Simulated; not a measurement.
# Ti3W2C5: properties of a relaxed candidate, part 2 of 3

This session takes a relaxed cell of Ti3W2C5 and sets out to see whether it has a gap, which orbitals make up the states near it and how charge is shared, tighten the relaxation and test it by its phonons.

DFT PBE, scalar-relativistic, plane waves, PAW. The steps go on from the part before.

### Step 4. Tight relaxation for the response runs, on the response runs' mesh and smearing

input.yaml

```yaml
crystal:
  lattice:
    - [-1.537607474, 1.537607474, 10.8110649129]
    - [1.537607474, -1.537607474, 10.8110649129]
    - [1.537607474, 1.537607474, -10.8110649129]
  atoms:
    - { symbol: Ti, position: [0.7987090239, 0.7987090239, 0.0] }
    - { symbol: Ti, position: [0.0, 0.0, 0.0] }
    - { symbol: Ti, position: [0.2012909761, 0.2012909761, 0.0] }
    - { symbol: W, position: [0.4002329567, 0.4002329567, 0.0] }
    - { symbol: W, position: [0.5997670433, 0.5997670433, 0.0] }
    - { symbol: C, position: [0.8997564898, 0.8997564898, 0.0] }
    - { symbol: C, position: [0.5, 0.5, 0.0] }
    - { symbol: C, position: [0.1002435102, 0.1002435102, 0.0] }
    - { symbol: C, position: [0.6996886863, 0.6996886863, 0.0] }
    - { symbol: C, position: [0.3003113137, 0.3003113137, 0.0] }
basis:
  ecutwfc: 420
kpoints:
  mp_grid: { grid: [18, 18, 18] }
hamiltonian:
  xc: pbe
scf:
  occupations: { method: fermi_dirac, width: 0.15 }
output:
  forces: true
  stress: true
  eigenvalues: true
relax:
  adjacent_minimum: "off"
  f_tol: 0.001
  max_steps: 60
  cell: { stress_tol: 0.01 }
```

The run is started by

```sh
> dft run input.yaml --threads 4 --pin off --max-ram 8192MiB --backend cpu --events-out ev --progress --plain --runs-dir out
```

Log:

```text
Warning: RAYON_NUM_THREADS=4 ignored (pool sized by the plan → 4); use --threads N
basis.fft_grid_basis auto: the FFT boxes are laid along the combinations [[1, 0, 1], [0, 1, 1], [0, 0, 1]] of the cell's own vectors, 3.075, 3.075 and 11.028 Å long. The dense box has 24×24×75 points. Along the cell's own vectors, as sized, it would have 75×75×75, 9.77 times as many. Of the 16 symmetry operations that the crystal satisfies within crystal.symmetry.tolerance (time reversal apart; of a slab, those that keep its plane) the dense box along the cell's own vectors carries 16, and the one as laid loses 12 of those. basis.fft_grid_basis: typed keeps the cell's own vectors: state it where this run's energies or levels are differenced outside the engine with another run's, or held beside a run that keeps those vectors.
band count auto-derived: 54 (N_el = 84.0; filled up to band 42; 52 by the electrons, moments and atoms)
Engine: dft, aarch64-unknown-linux-gnu
Pseudopotentials: kind: paw
Pseudopotential: Ti, paw, valence charge 12, recommended cutoff 420 eV (normal), Ti.paw
Pseudopotential: W, paw, valence charge 14, recommended cutoff 420 eV (normal), W.paw
Pseudopotential: C, paw, valence charge 4, recommended cutoff 420 eV (normal), C.paw
Functional definition: PBE
  parameter kappa = 0.804
  parameter beta = 0.06672455060314922
  exchange = pbe_x(kappa = kappa, mu = beta*pi^2/3)
  correlation = pbe_c(beta = beta)
Crystal: 10 atoms, lattice volume = 102.240 Å³
Basis set: ecut = 420 eV, 2017 PW (Γ), FFT grids on a1+a3, a2+a3, a3, exchange–correlation on 48×48×150 points (8 copies of the dense FFT grid, shifted against one another)
Bands: 54, of which v1, the nominal top of the filled ones, is band 42 counted from 1 (41 counted from 0)
Symmetry: 16 space group operations
Space group: I4/mmm (ITA 139), of the structure as read, at distance tolerance 4.7e-5 Å
k-points: 480 of 5832
Non-local potential: Ti, projectors of the file, l = 0: 3, l = 1: 2, l = 2: 3, l = 3: 1
Non-local potential: W, projectors of the file, l = 0: 3, l = 1: 2, l = 2: 2, l = 3: 1
Non-local potential: C, projectors of the file, l = 0: 2, l = 1: 2, l = 2: 1
PAW form: soft (Blöchl's): semilocal exchange-correlation on the pseudo side does not see the compensation charge
PAW one-centre angular grid: Ti, 590 points (default); XC on 64 Gauss nodes
PAW one-centre angular grid: W, 590 points (default); XC on 64 Gauss nodes
PAW one-centre angular grid: C, 110 points (default); XC on 64 Gauss nodes
Initial density: superposition of atomic densities (neutral atoms: chi_scale 0, normalization atom), corrected by the library's trained network
Initial wavefunctions: pseudopotential atomic-orbital guess
Functional: x = pbe(κ = 0.804, μ = 0.2195149727645171), c = pbe(β = 0.06672455060314922)
SCF iter   1: F=—  HF=-29528.553150 eV  |F-HF|=—  |Δ(HF+E_count)|=         —  Δρ=5.92e-3  dr2=1.17e-1  ethr=1.77e-3  ⟨swp⟩=4.3  Hψ=96584  notcnv=0
preconditioner: auto → Kerker (q_TF=auto, 2.640 Å⁻¹)  [metal: Δε(μ)=0.007 eV  Ē_g=7.595 eV  σ=0.150 eV  W_gap=0.01  n_scr=32 (ndim 8)  ℏωp=24.4 eV  f_vac=0.000  D(μ)=3.56/eV (n_scr^D=32)]
SCF iter   2: F=—  HF=-29528.546694 eV  |F-HF|=—  |Δ(HF+E_count)|=   6.46e-3  Δρ=3.13e-3  dr2=4.18e-2  ethr=1.39e-4  ⟨swp⟩=1.0  Hψ=30241  notcnv=0
SCF iter   3: F=—  HF=-29528.543950 eV  |F-HF|=—  |Δ(HF+E_count)|=   2.74e-3  Δρ=4.40e-4  dr2=1.72e-3  ethr=4.98e-5  ⟨swp⟩=1.3  Hψ=26491  notcnv=0
SCF iter   4: F=—  HF=-29528.543835 eV  |F-HF|=—  |Δ(HF+E_count)|=   1.15e-4  Δρ=1.98e-4  dr2=1.26e-4  ethr=2.04e-6  ⟨swp⟩=1.9  Hψ=28051  notcnv=0
SCF iter   5: F=—  HF=-29528.543820 eV  |F-HF|=—  |Δ(HF+E_count)|=   1.49e-5  Δρ=6.09e-5  dr2=1.34e-5  ethr=1.50e-7  ⟨swp⟩=2.0  Hψ=32283  notcnv=0
SCF iter   6: F=—  HF=-29528.543777 eV  |F-HF|=—  |Δ(HF+E_count)|=   4.31e-5  Δρ=1.68e-5  dr2=9.65e-7  ethr=1.59e-8  ⟨swp⟩=2.1  Hψ=33726  notcnv=0
SCF iter   7: F=-29528.543777 eV  HF=-29528.543777 eV  |F-HF|=3.01e-8  |Δ(HF+E_count)|=   3.32e-8  Δρ=4.11e-6  dr2=3.85e-8  ethr=1.19e-10  ⟨swp⟩=6.9  Hψ=94944  notcnv=0
SCF 1 converged in 7 iterations: F = -29528.543777 eV  dr2 = 3.85e-8
relax step   1: F+E_penalty+E_count = -29528.54377702 eV  Δ(F+E_penalty+E_count) = +0.000e0 eV  max|allowed force component| = 4.832e-2 eV/Å  Δτ_max = 0.0000 Å  P = +0.277 GPa  Ω = 102.240 Å³  (7 SCF iters, dr2 threshold 1.00e-7 eV, accepted)
Crystal: 10 atoms, lattice volume = 102.345 Å³
Initial density: handed on by an earlier stage of this run
Initial wavefunctions: those handed on with the density
iter 1 solved again at ethr=1.24e-6 eV; its pass at ethr=3.10e-3 eV (dr2=1.04e-3 eV) is discarded
SCF iter   1: F=—  HF=-29528.543914 eV  |F-HF|=—  |Δ(HF+E_count)|=         —  Δρ=3.97e-4  dr2=1.02e-3  ethr=1.24e-6  ⟨swp⟩=1.0  Hψ=92661  notcnv=0
preconditioner: auto → Kerker (q_TF=auto, 2.640 Å⁻¹)  [metal: Δε(μ)=0.002 eV  Ē_g=7.591 eV  σ=0.150 eV  W_gap=0.00  n_scr=32 (ndim 8)  ℏωp=24.3 eV  f_vac=0.000  D(μ)=3.58/eV (n_scr^D=32)]
SCF iter   2: F=—  HF=-29528.543879 eV  |F-HF|=—  |Δ(HF+E_count)|=   3.51e-5  Δρ=2.17e-4  dr2=4.38e-4  ethr=1.21e-6  ⟨swp⟩=1.0  Hψ=25920  notcnv=0
SCF iter   3: F=—  HF=-29528.543850 eV  |F-HF|=—  |Δ(HF+E_count)|=   2.91e-5  Δρ=4.09e-5  dr2=1.72e-5  ethr=5.21e-7  ⟨swp⟩=1.1  Hψ=26071  notcnv=0
SCF iter   4: F=—  HF=-29528.543793 eV  |F-HF|=—  |Δ(HF+E_count)|=   5.77e-5  Δρ=1.65e-5  dr2=8.73e-7  ethr=2.05e-8  ⟨swp⟩=2.1  Hψ=32040  notcnv=0
iter 5 did not close the SCF: its close was put off for the readings that it lacked (scf_convergence_deferred on its scf_iter line)
SCF iter   5: F=-29528.543792 eV  HF=-29528.543793 eV  |F-HF|=4.35e-8  |Δ(HF+E_count)|=   8.69e-8  Δρ=5.02e-6  dr2=5.70e-8  ethr=1.04e-9  ⟨swp⟩=2.1  Hψ=35834  notcnv=0
SCF iter   6: F=-29528.543793 eV  HF=-29528.543793 eV  |F-HF|=1.62e-9  |Δ(HF+E_count)|=   6.67e-9  Δρ=1.34e-6  dr2=2.66e-9  ethr=6.78e-11  ⟨swp⟩=3.2  Hψ=80749  notcnv=0
the search or the solves at the SCF's close seem to have found levels that the self-consistency loop had missed (the run counts 1). By its estimate they hold 2.17e-12 electrons. The energies and the density leave them out; if the run goes on with those levels, later outputs use occupations computed again with them
SCF 2 converged in 6 iterations: F = -29528.543793 eV  dr2 = 2.66e-9
relax step   2: F+E_penalty+E_count = -29528.54379253 eV  Δ(F+E_penalty+E_count) = -1.551e-5 eV  max|allowed force component| = 2.289e-2 eV/Å  Δτ_max = 0.0019 Å  P = -0.040 GPa  Ω = 102.345 Å³  energy of the carried Pulay correction = -1.986e-4 eV  (6 SCF iters, dr2 threshold 2.53e-7 eV, accepted)
Crystal: 10 atoms, lattice volume = 102.341 Å³
iter 1 solved again at ethr=2.44e-8 eV; its pass at ethr=3.10e-3 eV (dr2=2.05e-5 eV) is discarded
SCF iter   1: F=—  HF=-29528.543897 eV  |F-HF|=—  |Δ(HF+E_count)|=         —  Δρ=1.52e-4  dr2=2.16e-5  ethr=2.44e-8  ⟨swp⟩=2.0  Hψ=102712  notcnv=0
preconditioner: auto → Kerker (q_TF=auto, 2.640 Å⁻¹)  [metal: Δε(μ)=0.002 eV  Ē_g=7.593 eV  σ=0.150 eV  W_gap=0.00  n_scr=32 (ndim 8)  ℏωp=24.3 eV  f_vac=0.000  D(μ)=3.59/eV (n_scr^D=32)]
SCF iter   2: F=—  HF=-29528.543851 eV  |F-HF|=—  |Δ(HF+E_count)|=   4.59e-5  Δρ=8.54e-5  dr2=8.07e-6  ethr=2.44e-8  ⟨swp⟩=1.1  Hψ=26026  notcnv=0
SCF iter   3: F=—  HF=-29528.543849 eV  |F-HF|=—  |Δ(HF+E_count)|=   1.57e-6  Δρ=1.01e-5  dr2=3.66e-7  ethr=9.60e-9  ⟨swp⟩=2.2  Hψ=35046  notcnv=0
SCF iter   4: F=—  HF=-29528.543849 eV  |F-HF|=—  |Δ(HF+E_count)|=   1.66e-8  Δρ=3.45e-6  dr2=5.21e-8  ethr=4.36e-10  ⟨swp⟩=1.1  Hψ=26030  notcnv=0
iter 5 did not close the SCF: its close was put off for the readings that it lacked (scf_convergence_deferred on its scf_iter line)
SCF iter   5: F=-29528.543849 eV  HF=-29528.543849 eV  |F-HF|=4.53e-9  |Δ(HF+E_count)|=   3.83e-9  Δρ=9.61e-7  dr2=4.91e-9  ethr=6.20e-11  ⟨swp⟩=1.3  Hψ=26814  notcnv=0
SCF iter   6: F=-29528.543849 eV  HF=-29528.543849 eV  |F-HF|=1.82e-10  |Δ(HF+E_count)|=  3.64e-10  Δρ=3.43e-7  dr2=2.60e-10  ethr=5.84e-12  ⟨swp⟩=2.1  Hψ=69100  notcnv=0
SCF 3 converged in 6 iterations: F = -29528.543849 eV  dr2 = 2.60e-10
relax step   3: F+E_penalty+E_count = -29528.54384933 eV  Δ(F+E_penalty+E_count) = -5.681e-5 eV  max|allowed force component| = 5.100e-3 eV/Å  Δτ_max = 0.0013 Å  P = -0.024 GPa  Ω = 102.341 Å³  energy of the carried Pulay correction = -1.911e-4 eV  (6 SCF iters, dr2 threshold 3.28e-8 eV, accepted)
[... 11 lines left out ...]
relax step   4: F+E_penalty+E_count = -29528.54387386 eV  Δ(F+E_penalty+E_count) = -2.453e-5 eV  max|allowed force component| = 8.544e-4 eV/Å  Δτ_max = 0.0004 Å  P = +0.009 GPa  Ω = 102.329 Å³  energy of the carried Pulay correction = -1.694e-4 eV  (6 SCF iters, dr2 threshold 2.65e-9 eV, accepted)
[... 11 lines left out ...]
relax step   5: F+E_penalty+E_count = -29528.54386789 eV  Δ(F+E_penalty+E_count) = +5.972e-6 eV  max|allowed force component| = 1.444e-4 eV/Å  Δτ_max = 0.0000 Å  P = +0.000 GPa  Ω = 102.333 Å³  energy of the carried Pulay correction = -1.755e-4 eV  (6 SCF iters, dr2 threshold 2.66e-10 eV, accepted)
Initial wavefunctions: pseudopotential atomic-orbital guess (no wavefunctions were taken with the density)
iter 1 solved again at ethr=3.74e-8 eV; its pass at ethr=3.10e-3 eV (dr2=3.14e-5 eV) is discarded
SCF iter   1: F=—  HF=-29528.544088 eV  |F-HF|=—  |Δ(HF+E_count)|=         —  Δρ=2.36e-5  dr2=2.45e-8  ethr=3.74e-8  ⟨swp⟩=3.5  Hψ=166233  notcnv=0
SCF iter   2: F=—  HF=-29528.544045 eV  |F-HF|=—  |Δ(HF+E_count)|=   4.32e-5  Δρ=1.19e-5  dr2=4.83e-9  ethr=2.91e-11  ⟨swp⟩=3.0  Hψ=56408  notcnv=0
SCF iter   3: F=—  HF=-29528.544045 eV  |F-HF|=—  |Δ(HF+E_count)|=   2.57e-7  Δρ=5.10e-6  dr2=9.83e-10  ethr=5.75e-12  ⟨swp⟩=1.0  Hψ=25920  notcnv=0
SCF iter   4: F=—  HF=-29528.544045 eV  |F-HF|=—  |Δ(HF+E_count)|=   5.69e-8  Δρ=1.39e-7  dr2=1.17e-11  ethr=1.17e-12  ⟨swp⟩=2.1  Hψ=40328  notcnv=0
iter 5 did not close the SCF: its close was put off for the readings that it lacked (scf_convergence_deferred on its scf_iter line)
SCF iter   5: F=-29528.544045 eV  HF=-29528.544045 eV  |F-HF|=3.64e-12  |Δ(HF+E_count)|=    0.00e0  Δρ=6.76e-8  dr2=2.15e-12  ethr=1.00e-12  ⟨swp⟩=1.0  Hψ=25920  notcnv=0
iter 6 did not close the SCF: its close was put off for the readings that it lacked (scf_convergence_deferred on its scf_iter line)
SCF iter   6: F=-29528.544045 eV  HF=-29528.544045 eV  |F-HF|=7.28e-12  |Δ(HF+E_count)|=  7.28e-12  Δρ=2.53e-8  dr2=3.33e-13  ethr=1.00e-12  ⟨swp⟩=1.0  Hψ=25920  notcnv=0
iter 7 did not close the SCF: its close was put off for the readings that it lacked (scf_convergence_deferred on its scf_iter line)
SCF iter   7: F=-29528.544045 eV  HF=-29528.544045 eV  |F-HF|=3.64e-12  |Δ(HF+E_count)|=  7.28e-12  Δρ=1.13e-8  dr2=5.38e-14  ethr=1.00e-12  ⟨swp⟩=1.0  Hψ=25920  notcnv=0
iter 8 did not close the SCF: its close was put off for the readings that it lacked (scf_convergence_deferred on its scf_iter line)
SCF iter   8: F=-29528.544045 eV  HF=-29528.544045 eV  |F-HF|=3.64e-12  |Δ(HF+E_count)|=  1.46e-11  Δρ=2.41e-9  dr2=2.64e-15  ethr=1.00e-12  ⟨swp⟩=1.0  Hψ=25920  notcnv=0
SCF iter   9: F=-29528.544045 eV  HF=-29528.544045 eV  |F-HF|=3.64e-12  |Δ(HF+E_count)|=  1.09e-11  Δρ=8.24e-10  dr2=2.42e-16  ethr=1.00e-12  ⟨swp⟩=2.0  Hψ=60700  notcnv=0
SCF 6 converged in 9 iterations: F = -29528.544045 eV  dr2 = 2.42e-16
relax step   6: F+E_penalty+E_count = -29528.54404495 eV  Δ(F+E_penalty+E_count) = -1.771e-4 eV  max|allowed force component| = 1.447e-4 eV/Å  Δτ_max = 0.0000 Å  P = +0.002 GPa  Ω = 102.333 Å³  stress off target by 3.76e-3 GPa  SCF on the basis re-selected at this cell (its energy is not comparable with the rows above)  (9 SCF iters)
basis re-selected at this cell: Δ(F+E_penalty+E_count) = -1.771e-4 eV, ΔP = +0.002 GPa vs the last step (what re-selecting the basis moved, of the pressure what is left beyond the Pulay correction that the steps carried, after the strain that the cell walked since its last selection, with what the two solves' SCF thresholds leave and, on support functions, any second-order correction that the steps lacked; it is no measure of the basis error at this ecutwfc). This SCF's stress stands 3.76e-3 GPa from its target on what of the cell is left free (relax.cell.stress_tol is 1.00e-2 GPa) and its largest allowed force component is 1.45e-4 eV/Å (relax.f_tol is 1.00e-3 eV/Å): within both
SCF converged after 9 iterations
Free energy (F): -29528.544045 eV
Harris-Foulkes:  -29528.544045 eV  (|F-HF|=3.64e-12)
Internal energy: -29528.276982 eV  (E = F + TS)
E sigma→0 (E₀):  -29528.410514 eV
Entropy (-TS):   -0.267063 eV (-26.706 meV/atom)
Fermi energy:    17.998469 eV
--- Per-component energies (eV) ---
  E_band       = -455.717599
  E_kinetic    = 2170.880747
  E_local      = -3645.198758  (includes V_loc(G=0)·N_el)
  E_nonlocal   = 148.296140
  E_hartree    = 1405.815310
  E_xc         = -1074.755190
  E_vxc        = -1152.420532  (∫ρ·V_xc dr)
  E_paw        = -20758.721224  (= ΣΔE_a)
  E_vpaw       = -788.906143  (= ΣTr[D̂ρ^β])
  E_aug_tail   = 0.000327  (compensation charges beyond the density's cutoff)
  E_ewald      = -7774.594334
  E_smearing   = -0.267063  (= −TS)
  E_closure    = 0.000000  (closes the sum)
  Σ components = -29528.544045   (vs F -29528.544045, Δ=0.00e0)
--- Forces (eV/Å), atoms counted from 1 ---
  atom   1  Ti     0.00000000     0.00000000    -0.00014471
  atom   2  Ti     0.00000000     0.00000000    -0.00000000
  atom   3  Ti    -0.00000000    -0.00000000     0.00014471
  atom   4  W     -0.00000000    -0.00000000    -0.00000246
  atom   5  W      0.00000000     0.00000000     0.00000246
  atom   6  C     -0.00000000    -0.00000000     0.00010663
  atom   7  C     -0.00000000     0.00000000    -0.00000000
  atom   8  C     -0.00000000    -0.00000000    -0.00010663
  atom   9  C      0.00000000    -0.00000000     0.00000915
  atom  10  C      0.00000000    -0.00000000    -0.00000915
  max |Σ_I F_I| component: 1.30e-18 eV/Å
--- Stress (GPa, compression-positive) ---
        0.001208       0.000000       0.000000
        0.000000       0.001208      -0.000000
        0.000000      -0.000000       0.003756
  P = ⅓ Tr σ = 0.0021 GPa (0.021 kbar)
--- Band table (eV; the first three rows and the last of 480) ---
  k-point 0: bands = ["-57.1178", "-57.1178", "-39.2385", "-39.0820", "-39.0266", "-21.3406", "-21.3391", "-21.2842", "-21.2842", "-21.2834", "-21.2834", "-15.6019", "-15.5143", "-15.4147", "-15.4147", "-15.2852", "-15.2704", "-15.2704", "-15.1733", "-15.1733", "3.5881", "4.2348", "5.7924", "5.9471", "6.6890", "12.5377", "13.0044", "13.3680", "13.5205", "13.7012", "13.9855", "15.7169", "15.7169", "16.0705", "16.0705", "16.2532", "16.2532", "16.3345", "16.3345", "16.4021", "16.7950", "17.5174", "17.5174", "17.7097", "18.0197", "18.1913", "18.3346", "18.3405", "18.3405", "18.6182", "19.3394", "19.6488", "19.9706", "20.2608"]
  k-point 1: bands = ["-57.1169", "-57.1169", "-39.2371", "-39.0798", "-39.0260", "-21.3384", "-21.3373", "-21.2935", "-21.2930", "-21.2929", "-21.2920", "-15.6001", "-15.5118", "-15.4220", "-15.4212", "-15.3099", "-15.2777", "-15.2508", "-15.1820", "-15.1789", "3.6990", "4.3464", "5.8770", "6.0210", "6.7558", "12.5147", "12.9587", "13.3124", "13.4236", "13.5849", "13.8631", "15.2924", "15.3791", "15.4609", "15.6132", "15.7452", "16.1504", "16.3634", "16.4709", "16.7275", "17.0600", "17.0829", "17.1421", "17.5035", "17.7015", "18.4990", "18.6141", "18.7165", "18.7540", "19.2064", "19.6720", "20.0887", "20.1654", "20.2443"]
  k-point 2: bands = ["-57.1145", "-57.1145", "-39.2330", "-39.0733", "-39.0244", "-21.3324", "-21.3323", "-21.3203", "-21.3201", "-21.3179", "-21.3170", "-15.5952", "-15.5048", "-15.4426", "-15.4399", "-15.3420", "-15.2986", "-15.2333", "-15.2062", "-15.1949", "4.0168", "4.6664", "6.1192", "6.2247", "6.9389", "12.4372", "12.8010", "13.1645", "13.2264", "13.3575", "13.5654", "13.9864", "14.1526", "14.8286", "15.1847", "15.2443", "15.6769", "16.0143", "16.6061", "16.6246", "16.6834", "16.9791", "17.2628", "17.8745", "18.2589", "18.6361", "19.1761", "19.3088", "19.3661", "19.4041", "20.2219", "20.4925", "20.5143", "20.7297"]
  k-point 479: bands = ["-57.1178", "-57.1178", "-39.2385", "-39.0820", "-39.0266", "-21.3405", "-21.3391", "-21.2842", "-21.2842", "-21.2834", "-21.2834", "-15.6026", "-15.5134", "-15.4147", "-15.4147", "-15.2855", "-15.2704", "-15.2704", "-15.1733", "-15.1733", "3.6994", "4.0537", "5.8837", "5.9296", "6.7297", "12.0829", "12.8260", "13.4818", "13.4998", "13.7290", "15.6158", "15.7678", "15.7678", "15.9583", "16.0252", "16.0252", "16.2434", "16.2434", "16.2696", "16.3466", "16.3466", "17.0107", "17.3056", "17.3056", "17.6170", "18.0356", "18.1683", "19.1386", "19.1386", "19.3169", "19.3169", "19.4279", "19.5386", "19.9993"]
--- Relaxed structure (5 steps of the walk, 5 accepted, 1 SCFs on fresh bases) ---
  F+E_penalty+E_count = -29528.54404495 eV   max|allowed force component| = 1.447e-4 eV/Å   (the final SCF, on the basis selected at the relaxed cell)
  cell:  # Å, volume = 102.3325 Å³
    - [-1.5382032019561713, 1.5382032019561713, 10.812506048267666]
    - [1.5382032019561713, -1.5382032019561713, 10.812506048267666]
    - [1.5382032019561713, 1.5382032019561713, -10.812506048267666]
  atoms:
    - { symbol: Ti, position: [0.7987116784172636, 0.7987116784172636, -3.526973313643599e-34] }
    - { symbol: Ti, position: [-7.286429665282538e-22, -7.2864296652804e-22, 2.330543832046904e-34] }
    - { symbol: Ti, position: [0.20128832158273643, 0.20128832158273643, -3.1501125679994405e-34] }
    - { symbol: W, position: [0.4000636286446647, 0.4000636286446647, 2.03319678253032e-34] }
    - { symbol: W, position: [0.5999363713553351, 0.5999363713553351, 1.8896035542654974e-34] }
    - { symbol: C, position: [0.8997603417877684, 0.8997603417877684, -2.229678414887016e-35] }
    - { symbol: C, position: [0.49999999999999994, 0.49999999999999994, 8.624928444413074e-34] }
    - { symbol: C, position: [0.10023965821223142, 0.10023965821223142, 2.174833107870274e-35] }
    - { symbol: C, position: [0.6996834086650717, 0.6996834086650717, -5.5014376375087235e-34] }
    - { symbol: C, position: [0.3003165913349284, 0.3003165913349284, -5.403921236730283e-34] }
```

Run time: 5 min. Hardware: 4 threads of Arm Neoverse V1, shared host; peak memory 1.9 GiB.

The steps of the relaxation:

| step | E - E(step 1) (eV/cell) | largest force component (eV/Å) | pressure (GPa) | volume (Å³) |
| --- | --- | --- | --- | --- |
| 1 | 0.0000 | 0.0483 | 0.28 | 102.24 |
| 2 | 0.0000 | 0.0229 | -0.04 | 102.34 |
| 3 | -0.0001 | 0.0051 | -0.02 | 102.34 |
| 4 | -0.0001 | 0.0009 | 0.01 | 102.33 |
| 5 | -0.0001 | 0.0001 | 0.00 | 102.33 |
| 6 | -0.0003 | 0.0001 | 0.00 | 102.33 |

Step 1 is the start. Step 6 repeats the geometry before it on a plane-wave basis chosen anew for that cell, so its energy need not be comparable with the rows above.

Lengths and angles in the start's conventional setting:

|  | before | after | change |
| --- | --- | --- | --- |
| a (Å) | 3.075 | 3.076 | 0.0 % |
| b (Å) | 3.075 | 3.076 | 0.0 % |
| c (Å) | 21.622 | 21.625 | 0.0 % |
| volume (Å³/atom) | 10.22 | 10.23 | +0.1 % |
| shortest distance (Å) | 2.141 | 2.141 | 0.0 % |
| space group (0.01 Å) | I4/mmm | I4/mmm | same |

Forces and stress were held to the start's 16 operations: a distortion of lower symmetry was not tested.

[end of part 2 of 3]
